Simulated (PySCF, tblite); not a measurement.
**C₆H₉NO: a rotation path, then NMR shifts on frames**

How do NMR shifts of C₆H₉NO (`CC(C)C(=O)CC#N`) change as the atoms move?

Programs: tblite 0.8.0 and PySCF 2.14.0, with density-fitted response routines of our own. Each step states its level of theory. These are calculated values for one molecule in the gas phase, unless marked as measured. Atoms are numbered from 0 throughout.

## 1. The molecule as given

17 atoms, charge 0, multiplicity 1; geometry from: GFN2-xTB.

Bonds of the start (Å): C0–C1 1.53, C1–C2 1.53, C1–C3 1.52, C3–O4 1.20, C3–C5 1.53, C5–C6 1.44, C6–N7 1.14, C0–H8 1.09, C0–H9 1.09, C0–H10 1.09, C1–H11 1.09, C2–H12 1.09, C2–H13 1.09, C2–H14 1.09, C5–H15 1.09, C5–H16 1.09.

## 2. The rotation path with GFN2-xTB

The job: settings as JSON, then the geometry in Å.

```
{"job": {"kind": "neb", "xc": "GFN2-xTB", "basis": "xTB", "atoms": [0, 1, 3, 5], "turn": 120}, "charge": 0, "multiplicity": 1}
C     -1.303143     1.055690     0.523555
C     -0.434882    -0.194243     0.325330
C     -1.307992    -1.433223     0.143052
C      0.418828     0.031234    -0.906003
O      0.084276    -0.257009    -2.021065
C      1.767857     0.706094    -0.630974
C      2.585197    -0.149936     0.186242
N      3.220854    -0.840617     0.838188
H     -0.694749     1.941092     0.696648
H     -1.953922     0.917643     1.383170
H     -1.921310     1.223408    -0.355628
H      0.215614    -0.320633     1.196885
H     -0.688836    -2.323532     0.061464
H     -1.978203    -1.551251     0.990548
H     -1.897895    -1.341020    -0.765562
H      2.278766     0.901893    -1.577102
H      1.602541     1.646438    -0.098659
```

Method: GFN2-xTB climbing-image nudged elastic band, gas phase.

Run with:

```
$ OMP_NUM_THREADS=1 python probes_run.py task.json out
```

This one command runs all jobs of the session in turn.

The program printed:

```text
image   E - E0 / eV
  0      -0.0000
  1       0.0010
  2       0.0027
  3       0.0019
  4       0.0000
  5       0.0055
  6       0.0226
  7       0.0394
  8       0.0205
```

The final band, with the dihedral C0–C1–C3–C5:

```csv
image,dihedral (°),energy (eV),energy (kcal/mol)
0,89,0.000,0.0
1,99,0.001,0.0
2,110,0.003,0.1
3,120,0.002,0.0
4,131,0.000,0.0
5,142,0.006,0.1
6,152,0.023,0.5
7,162,0.039,0.9
8,172,0.020,0.5
```

## 3. Nuclear shieldings: image 0, PBE0/pcSseg-1

The job: settings as JSON, then the geometry in Å.

```
{"job": {"kind": "nmr", "xc": "PBE0", "basis": "pcSseg-1", "pop": false}, "charge": 0, "multiplicity": 1}
C     -1.303100     1.055700     0.523600
C     -0.434900    -0.194200     0.325300
C     -1.308000    -1.433200     0.143100
C      0.418800     0.031200    -0.906000
O      0.084300    -0.257000    -2.021100
C      1.767900     0.706100    -0.631000
C      2.585200    -0.149900     0.186200
N      3.220900    -0.840600     0.838200
H     -0.694700     1.941100     0.696600
H     -1.953900     0.917600     1.383200
H     -1.921300     1.223400    -0.355600
H      0.215600    -0.320600     1.196900
H     -0.688800    -2.323500     0.061500
H     -1.978200    -1.551300     0.990500
H     -1.897900    -1.341000    -0.765600
H      2.278800     0.901900    -1.577100
H      1.602500     1.646400    -0.098700
```

With the program's defaults for keys left out, this is: GIAO PBE0/pcSseg-1 NMR shielding, non-relativistic, gas phase.

The program printed:

```text
coarse grid: 14248 points
cycle   1  E = -363.3175859038  dE =  1.085e+00  |g| = 8.934e-01  |ddm| = 3.632e+00
cycle   2  E = -362.7161000434  dE =  6.015e-01  |g| = 1.964e+00  |ddm| = 2.473e+00
cycle   3  E = -363.4800649006  dE = -7.640e-01  |g| = 1.734e-01  |ddm| = 1.859e+00
cycle   4  E = -363.4862271310  dE = -6.162e-03  |g| = 7.868e-02  |ddm| = 1.752e-01
cycle   5  E = -363.4873405024  dE = -1.113e-03  |g| = 3.922e-02  |ddm| = 7.135e-02
cycle   6  E = -363.4876412642  dE = -3.008e-04  |g| = 7.634e-03  |ddm| = 2.933e-02
cycle   7  E = -363.4876531602  dE = -1.190e-05  |g| = 2.390e-03  |ddm| = 6.789e-03
cycle   8  E = -363.4876543098  dE = -1.150e-06  |g| = 4.970e-04  |ddm| = 2.555e-03
final grid: 137800 points
cycle   9  E = -363.5456184923  dE = -3.472e-05  |g| = 1.194e-02  |ddm| = 3.039e-02
cycle  10  E = -363.5455569747  dE =  6.152e-05  |g| = 2.163e-02  |ddm| = 2.429e-02
cycle  11  E = -363.5456470219  dE = -9.005e-05  |g| = 2.893e-03  |ddm| = 1.699e-02
cycle  12  E = -363.5456486755  dE = -1.654e-06  |g| = 4.466e-04  |ddm| = 2.181e-03
cycle  13  E = -363.5456487005  dE = -2.498e-08  |g| = 3.010e-04  |ddm| = 4.662e-04
cycle  14  E = -363.5456487192  dE = -1.878e-08  |g| = 6.339e-05  |ddm| = 2.193e-04
cycle  15  E = -363.5456487201  dE = -9.093e-10  |g| = 9.811e-06  |ddm| = 6.220e-05
converged SCF energy = -363.5456487201

GIAO shielding tensors (ppm)
atom      isotropic    diamagn.    paramagn.     s11        s22        s33       span
  0 C      164.313     248.302     -83.989    151.713    154.221    187.005     35.292
  1 C      144.940     252.389    -107.449    128.027    141.049    165.744     37.717
  2 C      167.628     247.023     -79.395    155.220    160.853    186.812     31.592
  3 C      -22.877     251.741    -274.618   -124.907    -35.049     91.325    216.231
  4 O     -328.052     400.370    -728.422   -907.157   -427.201    350.202   1257.359
  5 C      155.344     252.840     -97.496    132.707    151.888    181.438     48.731
  6 C       67.509     261.555    -194.046    -47.262    -40.035    289.825    337.087
  7 N      -39.465     339.525    -378.990   -210.485   -201.943    294.032    504.517
  8 H       30.467      31.097      -0.630     25.658     29.361     36.383     10.725
  9 H       30.419      30.581      -0.162     26.535     28.036     36.687     10.152
 10 H       30.799      30.980      -0.181     27.094     29.034     36.269      9.175
 11 H       28.470      35.286      -6.815     24.754     27.072     33.585      8.831
 12 H       30.516      30.811      -0.295     25.829     28.378     37.342     11.513
 13 H       30.862      30.511       0.350     26.684     28.778     37.122     10.438
 14 H       30.053      30.969      -0.916     26.378     28.278     35.504      9.126
 15 H       28.764      27.463       1.301     24.702     27.690     33.899      9.196
 16 H       28.125      29.734      -1.608     25.199     27.930     31.248      6.049
```

Run time: 23 s. Hardware: 1 thread of Arm Neoverse V1, shared host; peak memory 0.83 GiB.

Shifts follow as δ = σ(reference) − σ, with reference shieldings (ppm) from runs at the same level and on the same kind of geometry: 1H TMS 31.72, 13C TMS 186.9, 15N NH3 267.7, 17O H2O 336.1. The references are single molecules in the gas phase, so shifts against H2O, NH3, PH3, H3PO4 or CFCl3 are not on the usual liquid scales and can be off by tens of ppm. Each atom is listed at this fixed geometry, with no averaging over motion; a spectrum would average atoms that exchange fast.

```csv
atoms,environment,σ (ppm),δ (ppm)
C3,ketone carbonyl carbon,-22.9,209.8
C6,nitrile carbon,67.5,119.4
C1,sp3 CH α to a carbonyl,144.9,42.0
C5,sp3 CH2 α to a carbonyl,155.3,31.6
C0,methyl carbon,164.3,22.6
C2,methyl carbon,167.6,19.3
H16,hydrogen on an sp3 CH2 α to a carbonyl,28.13,3.59
H11,hydrogen on an sp3 CH α to a carbonyl,28.47,3.25
H15,hydrogen on an sp3 CH2 α to a carbonyl,28.76,2.95
H14,hydrogen on a methyl carbon,30.05,1.66
H9,hydrogen on a methyl carbon,30.42,1.30
H8,hydrogen on a methyl carbon,30.47,1.25
H12,hydrogen on a methyl carbon,30.52,1.20
H10,hydrogen on a methyl carbon,30.80,0.92
H13,hydrogen on a methyl carbon,30.86,0.86
O4,ketone oxygen,-328.1,664.1
N7,nitrile nitrogen,-39.5,307.2
```

## 4. Shielding tensors: image 3, PBE0/pcSseg-1

The job: settings as JSON, then the geometry in Å.

```
{"job": {"kind": "nmr", "xc": "PBE0", "basis": "pcSseg-1", "pop": false}, "charge": 0, "multiplicity": 1}
C     -1.579600     1.070100     0.409500
C     -0.457300     0.030100     0.361000
C     -1.026900    -1.387800     0.266900
C      0.390100     0.299400    -0.866800
O     -0.036500     0.293000    -1.987900
C      1.865300     0.596300    -0.575700
C      2.481700    -0.559200     0.019100
N      2.955000    -1.488700     0.485900
H     -1.171500     2.074300     0.508700
H     -2.233300     0.876200     1.255600
H     -2.165400     1.024200    -0.505200
H      0.156900     0.107500     1.263200
H     -0.222600    -2.120600     0.255400
H     -1.666200    -1.586800     1.123500
H     -1.612200    -1.496500    -0.642900
H      2.384300     0.846800    -1.504300
H      1.931200     1.433800     0.124200
```

Level: GIAO PBE0/pcSseg-1 NMR shielding, non-relativistic, gas phase.

The program printed:

```text
coarse grid: 14248 points
cycle   1  E = -363.3172978868  dE =  1.082e+00  |g| = 8.925e-01  |ddm| = 3.624e+00
cycle   2  E = -362.7130197141  dE =  6.043e-01  |g| = 1.968e+00  |ddm| = 2.467e+00
cycle   3  E = -363.4792368584  dE = -7.662e-01  |g| = 1.736e-01  |ddm| = 1.859e+00
cycle   4  E = -363.4854302904  dE = -6.193e-03  |g| = 7.836e-02  |ddm| = 1.764e-01
cycle   5  E = -363.4865481285  dE = -1.118e-03  |g| = 3.826e-02  |ddm| = 7.045e-02
cycle   6  E = -363.4868333212  dE = -2.852e-04  |g| = 7.833e-03  |ddm| = 2.869e-02
cycle   7  E = -363.4868458369  dE = -1.252e-05  |g| = 2.399e-03  |ddm| = 6.828e-03
cycle   8  E = -363.4868469856  dE = -1.149e-06  |g| = 5.151e-04  |ddm| = 2.496e-03
final grid: 137800 points
cycle   9  E = -363.5452631083  dE = -2.937e-05  |g| = 1.258e-02  |ddm| = 3.373e-02
cycle  10  E = -363.5451886500  dE =  7.446e-05  |g| = 2.350e-02  |ddm| = 2.616e-02
cycle  11  E = -363.5452946126  dE = -1.060e-04  |g| = 2.867e-03  |ddm| = 1.813e-02
cycle  12  E = -363.5452962601  dE = -1.647e-06  |g| = 5.027e-04  |ddm| = 2.163e-03
cycle  13  E = -363.5452962980  dE = -3.790e-08  |g| = 2.865e-04  |ddm| = 4.883e-04
cycle  14  E = -363.5452963151  dE = -1.712e-08  |g| = 5.740e-05  |ddm| = 2.155e-04
cycle  15  E = -363.5452963159  dE = -7.568e-10  |g| = 1.064e-05  |ddm| = 5.890e-05
converged SCF energy = -363.5452963159

GIAO shielding tensors (ppm)
atom      isotropic    diamagn.    paramagn.     s11        s22        s33       span
  0 C      165.497     246.777     -81.280    151.199    159.049    186.243     35.044
  1 C      143.134     251.931    -108.797    127.512    140.404    161.486     33.974
  2 C      162.973     248.024     -85.051    151.089    151.667    186.162     35.074
  3 C      -24.920     251.578    -276.498   -128.514    -39.169     92.921    221.435
  4 O     -328.682     400.812    -729.495   -906.552   -434.594    355.099   1261.651
  5 C      152.439     253.204    -100.765    133.434    142.853    181.031     47.597
  6 C       67.736     261.937    -194.201    -45.252    -40.652    289.113    334.366
  7 N      -39.898     339.569    -379.467   -212.902   -200.710    293.919    506.821
  8 H       30.604      30.285       0.319     25.908     28.754     37.152     11.244
  9 H       30.705      30.197       0.508     26.806     28.257     37.052     10.245
 10 H       30.342      30.683      -0.342     26.479     28.897     35.650      9.172
 11 H       28.755      35.414      -6.658     25.727     27.293     33.246      7.519
 12 H       30.064      31.887      -1.824     25.057     29.205     35.929     10.873
 13 H       30.583      30.987      -0.404     26.869     28.033     36.849      9.980
 14 H       30.298      31.379      -1.081     26.807     28.706     35.382      8.575
 15 H       28.720      27.623       1.097     24.852     27.608     33.699      8.846
 16 H       28.372      29.633      -1.260     26.025     27.324     31.769      5.744
```

It took 23 s on 1 thread of Arm Neoverse V1, shared host; peak memory 0.84 GiB.

Key values: δ C3 211.8, C6 119.2, C1 43.8, C5 34.5, H16 3.34, H15 3.00 ppm.

## 5. Shielding tensors: image 7, PBE0/pcSseg-1

The job: settings as JSON, then the geometry in Å.

```
{"job": {"kind": "nmr", "xc": "PBE0", "basis": "pcSseg-1", "pop": false}, "charge": 0, "multiplicity": 1}
C     -1.857700     0.976700     0.219100
C     -0.503600     0.299400     0.418600
C     -0.683500    -1.221000     0.515900
C      0.419200     0.626700    -0.738600
O      0.042400     1.063200    -1.790900
C      1.917600     0.389100    -0.491500
C      2.253000    -1.005300    -0.388100
N      2.544000    -2.108900    -0.319600
H     -1.750400     2.058400     0.195300
H     -2.532700     0.708400     1.027400
H     -2.295700     0.657500    -0.723100
H     -0.044300     0.656900     1.346800
H      0.252900    -1.723000     0.739400
H     -1.392300    -1.449700     1.308000
H     -1.072800    -1.613300    -0.420700
H      2.474200     0.804500    -1.337200
H      2.222800     0.892500     0.429300
```

Method: GIAO PBE0/pcSseg-1 NMR shielding, non-relativistic, gas phase.

The program printed:

```text
coarse grid: 14248 points
cycle   1  E = -363.3130441094  dE =  1.089e+00  |g| = 8.963e-01  |ddm| = 3.638e+00
cycle   2  E = -362.7088567748  dE =  6.042e-01  |g| = 1.968e+00  |ddm| = 2.494e+00
cycle   3  E = -363.4765475689  dE = -7.677e-01  |g| = 1.773e-01  |ddm| = 1.881e+00
cycle   4  E = -363.4828938576  dE = -6.346e-03  |g| = 8.202e-02  |ddm| = 1.798e-01
cycle   5  E = -363.4840817256  dE = -1.188e-03  |g| = 4.151e-02  |ddm| = 7.365e-02
cycle   6  E = -363.4844190925  dE = -3.374e-04  |g| = 7.519e-03  |ddm| = 3.093e-02
cycle   7  E = -363.4844307128  dE = -1.162e-05  |g| = 2.352e-03  |ddm| = 6.800e-03
cycle   8  E = -363.4844318241  dE = -1.111e-06  |g| = 5.332e-04  |ddm| = 2.620e-03
final grid: 137800 points
cycle   9  E = -363.5433047981  dE = -2.816e-05  |g| = 1.263e-02  |ddm| = 3.381e-02
cycle  10  E = -363.5432317698  dE =  7.303e-05  |g| = 2.339e-02  |ddm| = 2.686e-02
cycle  11  E = -363.5433364445  dE = -1.047e-04  |g| = 2.862e-03  |ddm| = 1.862e-02
cycle  12  E = -363.5433380856  dE = -1.641e-06  |g| = 4.812e-04  |ddm| = 2.183e-03
cycle  13  E = -363.5433381173  dE = -3.173e-08  |g| = 3.020e-04  |ddm| = 4.915e-04
cycle  14  E = -363.5433381364  dE = -1.903e-08  |g| = 5.861e-05  |ddm| = 2.230e-04
cycle  15  E = -363.5433381371  dE = -7.612e-10  |g| = 1.142e-05  |ddm| = 5.827e-05
converged SCF energy = -363.5433381371

GIAO shielding tensors (ppm)
atom      isotropic    diamagn.    paramagn.     s11        s22        s33       span
  0 C      166.882     246.656     -79.774    153.475    161.925    185.248     31.773
  1 C      138.886     252.179    -113.293    116.952    132.718    166.988     50.036
  2 C      161.399     249.871     -88.473    141.149    159.814    183.234     42.085
  3 C      -21.053     251.126    -272.179   -123.203    -33.779     93.823    217.026
  4 O     -342.926     399.844    -742.770   -936.241   -430.050    337.514   1273.755
  5 C      154.449     251.670     -97.221    137.303    143.790    182.253     44.951
  6 C       66.298     261.171    -194.873    -50.157    -40.443    289.496    339.653
  7 N      -43.970     338.465    -382.436   -205.211   -201.256    274.556    479.766
  8 H       30.626      29.981       0.646     26.357     27.786     37.736     11.379
  9 H       31.001      30.100       0.901     26.708     29.188     37.106     10.398
 10 H       30.163      30.807      -0.644     26.806     28.280     35.403      8.596
 11 H       29.112      33.958      -4.846     24.997     29.524     32.814      7.817
 12 H       28.844      33.483      -4.639     23.107     27.770     35.655     12.548
 13 H       30.420      31.516      -1.097     26.175     28.712     36.372     10.198
 14 H       30.557      32.338      -1.781     27.691     28.569     35.412      7.721
 15 H       28.561      27.246       1.315     24.798     27.559     33.326      8.529
 16 H       28.500      29.063      -0.562     26.199     27.330     31.973      5.775
```

It took 23 s on 1 thread of Arm Neoverse V1, shared host; peak memory 0.84 GiB.

Key values: δ C3 208.0, C6 120.6, C1 48.0, C5 32.5, H16 3.22, H15 3.16 ppm.

## 6. NMR shieldings: image 8, PBE0/pcSseg-1

The job: settings as JSON, then the geometry in Å.

```
{"job": {"kind": "nmr", "xc": "PBE0", "basis": "pcSseg-1", "pop": false}, "charge": 0, "multiplicity": 1}
C     -1.905900     0.928500     0.095200
C     -0.526400     0.374800     0.441100
C     -0.593700    -1.134100     0.701800
C      0.450800     0.658200    -0.682000
O      0.138500     1.115100    -1.745900
C      1.915700     0.312900    -0.373900
C      2.178100    -1.048900    -0.761300
N      2.384600    -2.130500    -1.067200
H     -1.845700     1.993200    -0.116000
H     -2.594400     0.772000     0.921400
H     -2.297200     0.429900    -0.787700
H     -0.150700     0.871500     1.344200
H      0.365900    -1.534700     1.018200
H     -1.322300    -1.334600     1.483500
H     -0.902900    -1.657600    -0.200000
H      2.561600     0.963800    -0.969400
H      2.136900     0.432800     0.688200
```

Method: GIAO PBE0/pcSseg-1 NMR shielding, non-relativistic, gas phase.

The program printed:

```text
coarse grid: 14248 points
cycle   1  E = -363.3124439961  dE =  1.091e+00  |g| = 8.982e-01  |ddm| = 3.645e+00
cycle   2  E = -362.7012375003  dE =  6.112e-01  |g| = 1.977e+00  |ddm| = 2.511e+00
cycle   3  E = -363.4773394286  dE = -7.761e-01  |g| = 1.752e-01  |ddm| = 1.890e+00
cycle   4  E = -363.4835339527  dE = -6.195e-03  |g| = 8.125e-02  |ddm| = 1.778e-01
cycle   5  E = -363.4847201302  dE = -1.186e-03  |g| = 4.031e-02  |ddm| = 7.312e-02
cycle   6  E = -363.4850360243  dE = -3.159e-04  |g| = 7.551e-03  |ddm| = 3.023e-02
cycle   7  E = -363.4850477070  dE = -1.168e-05  |g| = 2.346e-03  |ddm| = 6.756e-03
cycle   8  E = -363.4850488167  dE = -1.110e-06  |g| = 5.463e-04  |ddm| = 2.690e-03
final grid: 137800 points
cycle   9  E = -363.5440959602  dE = -3.092e-05  |g| = 1.235e-02  |ddm| = 3.144e-02
cycle  10  E = -363.5440264631  dE =  6.950e-05  |g| = 2.283e-02  |ddm| = 2.586e-02
cycle  11  E = -363.5441261643  dE = -9.970e-05  |g| = 2.855e-03  |ddm| = 1.811e-02
cycle  12  E = -363.5441278018  dE = -1.638e-06  |g| = 4.903e-04  |ddm| = 2.249e-03
cycle  13  E = -363.5441278357  dE = -3.387e-08  |g| = 2.998e-04  |ddm| = 5.045e-04
cycle  14  E = -363.5441278544  dE = -1.874e-08  |g| = 5.707e-05  |ddm| = 2.220e-04
cycle  15  E = -363.5441278552  dE = -7.250e-10  |g| = 1.159e-05  |ddm| = 5.786e-05
converged SCF energy = -363.5441278552

GIAO shielding tensors (ppm)
atom      isotropic    diamagn.    paramagn.     s11        s22        s33       span
  0 C      167.494     246.520     -79.026    157.063    161.236    184.184     27.120
  1 C      137.682     252.732    -115.050    114.063    132.150    166.833     52.769
  2 C      164.317     250.161     -85.844    150.174    161.402    181.375     31.200
  3 C      -20.517     251.375    -271.892   -122.406    -30.604     91.459    213.866
  4 O     -337.908     400.154    -738.061   -930.817   -430.223    347.318   1278.136
  5 C      156.364     252.670     -96.306    144.087    145.810    179.196     35.109
  6 C       67.746     260.684    -192.938    -46.898    -40.097    290.234    337.132
  7 N      -40.228     338.921    -379.149   -204.238   -199.943    283.497    487.736
  8 H       30.370      30.022       0.348     26.138     27.659     37.313     11.175
  9 H       30.933      29.868       1.065     26.563     29.028     37.208     10.646
 10 H       30.471      30.836      -0.366     27.317     28.299     35.796      8.479
 11 H       29.306      33.517      -4.211     25.119     29.755     33.045      7.927
 12 H       29.644      32.864      -3.220     25.203     28.446     35.282     10.079
 13 H       30.341      31.239      -0.898     25.958     28.618     36.447     10.490
 14 H       30.546      32.659      -2.114     27.774     28.392     35.472      7.698
 15 H       28.644      27.199       1.445     25.329     26.961     33.642      8.313
 16 H       28.413      29.920      -1.507     25.737     28.144     31.357      5.620
```

Wall time 23 s (1 thread of Arm Neoverse V1, shared host); peak memory 0.85 GiB.

In short: δ C3 207.4, C6 119.2, C1 49.2, C5 30.6, H16 3.30, H15 3.07 ppm.

## 7. Comparing the runs: NMR shifts

Shifts (ppm) of some atoms, chosen among heavy atoms and hydrogens apart, with basis size and wall time:

```csv
frame,C3,C1,C2,H11,H12,O4,N7,functions,time
image 0,209.8,42.0,19.3,3.25,1.20,664.1,307.2,181,23 s
image 3,211.8,43.8,24.0,2.96,1.65,664.8,307.6,181,23 s
image 7,208.0,48.0,25.5,2.61,2.87,679.0,311.7,181,23 s
image 8,207.4,49.2,22.6,2.41,2.07,674.0,308.0,181,23 s
```

## 8. What came out

| quantity | value |
| --- | --- |
| barrier | 0.039 eV (0.9 kcal/mol) at image 7 |
| end to end (GFN2-xTB) | 0.020 eV |
| 13C shifts against TMS (PBE0/pcSseg-1, image 0) | 209.8, 119.4, 42.0, 31.6, 22.6, 19.3 ppm |
| 1H shifts against TMS (PBE0/pcSseg-1, image 0) | 3.59, 3.25, 2.95, 1.66, 1.30, 1.25, 1.20, 0.92, 0.86 ppm |
| 17O shifts against H2O (PBE0/pcSseg-1, image 0) | 664.1 ppm |
| 15N shifts against NH3 (PBE0/pcSseg-1, image 0) | 307.2 ppm |
| range of the shift of O4 | 664.1 to 679.0 ppm |

**Reading.** Along the band the dihedral turns by 83°, and the top (dihedral 162°) lies 0.9 kcal/mol above the start (GFN2-xTB, rough), so at room temperature this motion is fast. Ends this close can change order at a higher level. The top was not checked by a frequency run. Shifts at one fixed geometry are not the observed spectrum, which averages over the motion. In the first frame run (image 0): The widest tensor belongs to O4: span 1257 ppm, with a paramagnetic part of -728 ppm. Across the 4 runs the shift of O4 moves most, between 664.1 (image 0) and 679.0 ppm (image 7).
